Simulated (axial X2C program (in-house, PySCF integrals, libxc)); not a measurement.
**VP: bond curves with and without spin–orbit coupling**

What are the state, bond length, wavenumber and bond energy of VP, and what does spin–orbit coupling change?

Program: an in-house X2C program for linear molecules on PySCF integrals. Level of theory: all-electron X2C, V dyall-cv3z, P dyall-v3z. These are calculated values, not measurements.

### 1 The job

Contents of task.json:

```json
{"zs": [23, 15], "q": 0, "bas": ["dyall-cv3z", "dyall-v3z"], "levels": ["PBE0", "HF", "M06"], "cc": true, "r0": 2.14, "thr": -2.0, "nmax": 90, "npts": 10, "nst": 2, "ntry": 6}
```

Keys: zs atomic numbers; q charge; bas basis sets; levels methods (HF also brings MP2); cc coupled cluster on or off; r0 starting distance in Å; thr threshold in hartree for freezing inner shells (an s shell follows its p shell); nmax most natural virtual spinors; npts points asked for on the curve; nst determinants followed; ntry starts of the search.

Run with:

```
$ python so2c.py task.json out
```

Spin-free means the one-electron spin-free X2C Hamiltonian; two-component (2c) means X2C with spin–orbit coupling and atomic mean-field two-electron Coulomb and Gaunt terms. Basis: V dyall-cv3z contracted to [10s10p6d4f2g], P dyall-v3z contracted to [8s7p2d1f]; Gaussian nuclei, density fitting. Masses: V 50.944 u, P 30.974 u.

Notation: σ, π±, δ± give the projection m of an orbital's angular momentum (0, ±1, ±2), α and β its spin, Λ and M_S the sums; ω is the projection of a spinor's total angular momentum and Ω the sum. Logs are in hartree.

The results follow Hamiltonian by Hamiltonian and level by level.

### 2 Search for the lowest determinant

Determinants are compared with PBE0 at 2.140 Å.

Spin-free determinants:

```tsv
ΔE (eV)	state	open shells
0.00	M_S = 1, Λ = 2	beyond closed shells: σα, δ+α
0.33	M_S = 1, Λ = 0	beyond closed shells: δ+α, δ-α
0.58	M_S = 2, Λ = 1	beyond closed shells: σα, π+α, π+β, π-α, δ+α, δ-α
0.95	M_S = 2, Λ = 0	beyond closed shells: 2 × σα, δ+α, δ-α
1.32	M_S = 1, Λ = 3	beyond closed shells: π+α, δ+α
1.32	M_S = 0, Λ = 2	beyond closed shells: σα, δ+β
1.36	M_S = 1, Λ = 1	beyond closed shells: π-α, δ+α
```

Two-component determinants:

```
ΔE (eV)  state                                           open shells
   0.00  Ω = 1               excess of +ω over −ω: ω = -1/2, ω = 3/2
   0.04  Ω = 3                excess of +ω over −ω: ω = 1/2, ω = 5/2
   0.34  Ω = 1               excess of +ω over −ω: ω = -3/2, ω = 5/2
   0.59  Ω = 0  excess of +ω over −ω: ω = 1/2, 2 × ω = -3/2, ω = 5/2
   0.97  Ω = 2  excess of +ω over −ω: 2 × ω = 1/2, ω = -3/2, ω = 5/2
   1.30  Ω = 2                excess of +ω over −ω: ω = 1/2, ω = 3/2
   1.38  Ω = 4                excess of +ω over −ω: ω = 3/2, ω = 5/2
```

### 3 PBE0, spin-free

State followed: M_S = 1, Λ = 2 (beyond closed shells: σα, δ+α). The scan is laid around 2.161 Å, a first estimate of the minimum, and this SCF restarts from the orbitals of the search.

Output at 2.161 Å:

```text
spin-free X2C-1e  PBE0
basis functions 162  fitting functions 932  grid points 5081
iter        total energy     max residual
   1      -1290.338892872     1.52e+00
   2      -1291.062757511     2.41e-02
   3      -1291.059170970     4.11e-02
   4      -1291.064373762     1.33e-02
   5      -1291.066725402     2.55e-03
   6      -1291.066800840     4.61e-04
   7      -1291.066803428     2.23e-04
   8      -1291.066804706     6.83e-05
   9      -1291.066805093     3.53e-05
  10      -1291.066805123     1.08e-05
  11      -1291.066805134     4.42e-06
  12      -1291.066805136     1.76e-06
converged
one-electron -1945.35154765  Coulomb 638.48887006  exact exchange -16.81483470  xc functional -51.87154077  nuclear repulsion 84.48224793
```

Along the bond, energies from the lowest point:

| R (Å) | E (eV) | μ (D) | HOMO (eV) | LUMO (eV) | iterations |
| --- | --- | --- | --- | --- | --- |
| 1.880 | 0.6173 | -3.82 | -5.47 | -2.63 | 17 |
| 1.966 | 0.2465 | -4.06 | -5.54 | -2.65 | 16 |
| 2.031 | 0.0938 | -4.19 | -5.57 | -2.63 | 14 |
| 2.096 | 0.0181 | -4.29 | -5.59 | -2.59 | 13 |
| 2.161 | 0.0000 | -4.36 | -5.59 | -2.53 | 12 |
| 2.237 | 0.0319 | -4.41 | -5.58 | -2.46 | 14 |
| 2.312 | 0.1043 | -4.44 | -5.55 | -2.39 | 14 |
| 2.409 | 0.2362 | -4.43 | -5.50 | -2.35 | 14 |
| 2.528 | 0.4318 | -4.42 | -5.43 | -2.31 | 14 |
| 2.701 | 0.7441 | -4.41 | -5.34 | -2.24 | 15 |

Dipoles are positive if P is the positive end.

Outer orbitals at the reference distance:

```csv
symmetry,occupied,ε (eV),atomic character
σβ,yes,-15.23,"67% P s, 12% V p, 10% V d"
σα,yes,-13.54,"63% P s, 12% V d, 12% V p"
δ+α,yes,-6.76,100% V d
σα,yes,-6.62,"53% V d, 37% P p, 6% P s"
π+α,yes,-6.57,"83% V d, 14% P p"
σβ,yes,-6.42,"75% P p, 10% V s, 9% V d"
π-α,yes,-6.39,"80% V d, 16% P p"
π+β,yes,-6.35,"72% P p, 16% V d, 7% V p"
π-β,yes,-6.35,"72% P p, 16% V d, 7% V p"
σα,yes,-5.59,"55% V s, 21% V d, 18% P p"
δ-α,no,-2.53,100% V d
π+α,no,-2.41,"44% P p, 40% V p, 13% V d"
π-α,no,-2.35,"42% P p, 39% V p, 16% V d"
σα,no,-1.99,"42% V p, 26% P p, 16% V s"
```

PBE0 fields in the half plane through the axis: z from -2.4 to 4.5 Å across, distance from the axis 0.15 to 2.25 Å upwards; V lies at z = 0 and P at z = 2.161 Å; the ELF is damped to zero where the density is low.

log10 density (e/bohr³). Ten even steps from ' ' (-4.32 ) to '@' (1.40 ):
```
    ......::::::::::::::::::::::::::......      
  ......::::::::::----------------::::::....    
......::::----------------------------::::::..  
....::::------========================----::....
..::::----================++++++++======--::::..
..::::----==++******++++++++++++++++++==----::..
..::::--==++**######**++++++******++++====--::::
..::::--==++##%%@@%%##++++**##@@%%**++++==--::::
```

ELF. Ten even steps from '0' (0.00 ) to '9' (0.94 ):
```
000123333222222211100000
001344443333344443321000
012344333334566666653100
012333221135777788876410
012222222125788899987631
111111355423887569998751
011112688853770204999862
011003848473735790999863
```

Re = 2.153 Å, ωe = 384 cm⁻¹, ωexe = 1.88 cm⁻¹, Be = 0.1888 cm⁻¹, De = 2.46 eV, μ = -4.36 D. ⟨S²⟩ = 3.18 against 2.00 for a pure state, so this determinant mixes spins.

### 4 HF, spin-free

The SCF at the reference distance of 2.161 Å:

```text
spin-free X2C-1e  HF
basis functions 162  fitting functions 932  grid points 5081
iter        total energy     max residual
   1      -1289.639768475     1.67e-01
   2      -1289.674406372     1.41e-02
   3      -1289.682693129     8.76e-03
   4      -1289.685353794     8.59e-03
   5      -1289.688375941     5.06e-03
   6      -1289.689691970     3.91e-03
   7      -1289.690721848     3.49e-03
   8      -1289.692167948     3.44e-03
   9      -1289.694724607     3.75e-03
  10      -1289.696453033     3.75e-03
  11      -1289.700057004     2.63e-03
  12      -1289.697644499     3.95e-03
  13      -1289.700620980     1.80e-03
  14      -1289.700623885     1.49e-03
  15      -1289.700673849     8.58e-04
  16      -1289.700725844     2.87e-04
  17      -1289.700726968     1.55e-04
  18      -1289.700727390     1.29e-04
  19      -1289.700727859     1.61e-05
  20      -1289.700727880     3.57e-06
  21      -1289.700727881     1.34e-06
converged
one-electron -1944.02243013  Coulomb 637.30037595  exact exchange -67.46092163  xc functional 0.00000000  nuclear repulsion 84.48224793
```

No constants are quoted: the solution changes its character somewhere along the scan, so the fit is set aside.

### 5 M06, spin-free

The SCF at the reference distance of 2.161 Å:

```text
spin-free X2C-1e  M06
basis functions 162  fitting functions 932  grid points 5081
iter        total energy     max residual
   1      -1291.343654388     6.50e-02
   2      -1291.349624568     3.81e-03
   3      -1291.351730379     4.65e-03
   4      -1291.351848805     7.45e-03
   5      -1291.352736279     1.32e-03
   6      -1291.352932513     2.01e-03
   7      -1291.352983682     1.19e-03
   8      -1291.353032937     4.54e-04
   9      -1291.353040918     1.70e-04
  10      -1291.353042445     1.29e-04
  11      -1291.353043111     5.94e-05
  12      -1291.353043247     3.96e-05
  13      -1291.353043312     2.19e-05
  14      -1291.353043348     1.02e-05
  15      -1291.353043360     2.68e-06
  16      -1291.353043361     7.31e-07
converged
one-electron -1945.04498678  Coulomb 638.14878534  exact exchange -18.14188946  xc functional -50.79720039  nuclear repulsion 84.48224793
```

Re = 2.107 Å, ωe = 439 cm⁻¹, ωexe = 1.83 cm⁻¹, Be = 0.1972 cm⁻¹, De = 3.07 eV, μ = -3.53 D. ⟨S²⟩ = 2.76 against 2.00 for a pure state, so this determinant mixes spins.

### 6 MP2 and beyond, spin-free

Correlated methods: 10 electrons correlated (frozen shells, counted by type: V 3 s, 2 p; P 2 s, 1 p), 250 virtual spinors in MP2, 90 natural virtuals in coupled cluster.

Output of the correlated part at 2.161 Å:

```text
correlated 10  virtual 250  natural virtual 90  E(MP2) -0.178721036  MP2 remainder -0.007314433
iter   CCSD correlation   residual
   1     -0.191544498   1.35e-01
   2     -0.201431786   8.32e-02
   3     -0.207436920   6.20e-02
   4     -0.214042286   4.89e-02
   5     -0.218486371   2.90e-02
   6     -0.219769343   1.37e-02
   7     -0.220564040   6.69e-03
   8     -0.220518664   3.32e-03
   9     -0.220600130   1.96e-03
  10     -0.220586451   1.13e-03
  11     -0.220583482   6.13e-04
  12     -0.220597676   3.28e-04
  13     -0.220604772   1.89e-04
  14     -0.220611903   1.04e-04
  15     -0.220612895   5.22e-05
  16     -0.220612373   2.55e-05
  17     -0.220612057   1.33e-05
  18     -0.220611692   7.37e-06
  19     -0.220611611   4.20e-06
  20     -0.220611635   2.20e-06
  21     -0.220611649   1.20e-06
(T) -0.015195013  T1 0.1511  D1 0.3482  max T2 0.076
```

T1 in the output is the amplitude norm over the root of the electron number; divide by √2 for the Lee–Taylor value.

MP2: No constants are quoted: the reference changes its character somewhere along the scan, so the fit is set aside.

CCSD: No constants are quoted: the reference changes its character somewhere along the scan, so the fit is set aside.

CCSD(T): No constants are quoted: the reference changes its character somewhere along the scan, so the fit is set aside.

### 7 A higher determinant, spin-free

State: M_S = 1, Λ = 0 (beyond closed shells: δ+α, δ-α).

Output at the reference distance:

```text
spin-free X2C-1e  PBE0
basis functions 162  fitting functions 932  grid points 5081
iter        total energy     max residual
   1      -1290.347434178     1.49e+00
   2      -1291.050328245     2.49e-02
   3      -1291.045353493     4.35e-02
   4      -1291.053967489     7.93e-03
   5      -1291.054888929     3.55e-03
   6      -1291.055070268     7.38e-04
   7      -1291.055080006     1.31e-04
   8      -1291.055082841     8.89e-05
   9      -1291.055083765     2.34e-05
  10      -1291.055083898     1.34e-05
  11      -1291.055083919     8.49e-06
  12      -1291.055083923     4.73e-06
  13      -1291.055083923     1.03e-06
converged
one-electron -1946.57295328  Coulomb 639.79439640  exact exchange -16.82773378  xc functional -51.93104118  nuclear repulsion 84.48224793
```

| R (Å) | E above the lowest PBE0 point (eV) |
| --- | --- |
| 1.880 | 1.046 |
| 1.966 | 0.638 |
| 2.031 | 0.461 |
| 2.096 | 0.362 |
| 2.161 | 0.319 |
| 2.237 | 0.322 |
| 2.312 | 0.367 |
| 2.409 | 0.466 |
| 2.528 | 0.625 |

Re = 2.193 Å, ωe = 351 cm⁻¹, ωexe = 1.55 cm⁻¹, Be = 0.182 cm⁻¹, μ = -5.78 D. ⟨S²⟩ = 3.12 against 2.00 for a pure state, so this determinant mixes spins. Te = 0.31 eV.

### 8 The spin-free curves together

Energy (eV) of the followed determinant, spin-free, from each level's lowest point:

| R (Å) | PBE0 | HF (jumps) | MP2 (its reference jumps) | CCSD (its reference jumps) | CCSD(T) (its reference jumps) | M06 |
| --- | --- | --- | --- | --- | --- | --- |
| 1.880 | 0.617 | 2.638 | 0.520 | n/a | n/a | 0.521 |
| 1.966 | 0.246 | 1.892 | 0.403 | 0.205 | 0.127 | 0.170 |
| 2.031 | 0.094 | 1.409 | 0.399 | 0.082 | 0.026 | 0.043 |
| 2.096 | 0.018 | 1.002 | 0.298 | 0.021 | 0.000 | 0.000 |
| 2.161 | 0.000 | 0.679 | 0.186 | 0.000 | 0.020 | 0.018 |
| 2.237 | 0.032 | 0.397 | 0.083 | 0.008 | 0.075 | 0.094 |
| 2.312 | 0.104 | 0.203 | 0.020 | 0.040 | 0.148 | 0.211 |
| 2.409 | 0.236 | 0.057 | 0.000 | 0.110 | 0.257 | 0.401 |
| 2.528 | 0.432 | 0.000 | 0.051 | n/a | n/a | 0.665 |
| 2.701 | 0.744 | 0.078 | 0.232 | n/a | n/a | 1.066 |

(Continued in part 2 of 2.)

Run times: 13 timed runs behind this (inputs of 2 atoms) needed 2.2 to 31 s of wall time each (median 4.8 s), on one thread of Arm Neoverse V2. The hosts were shared, so the times are rough.
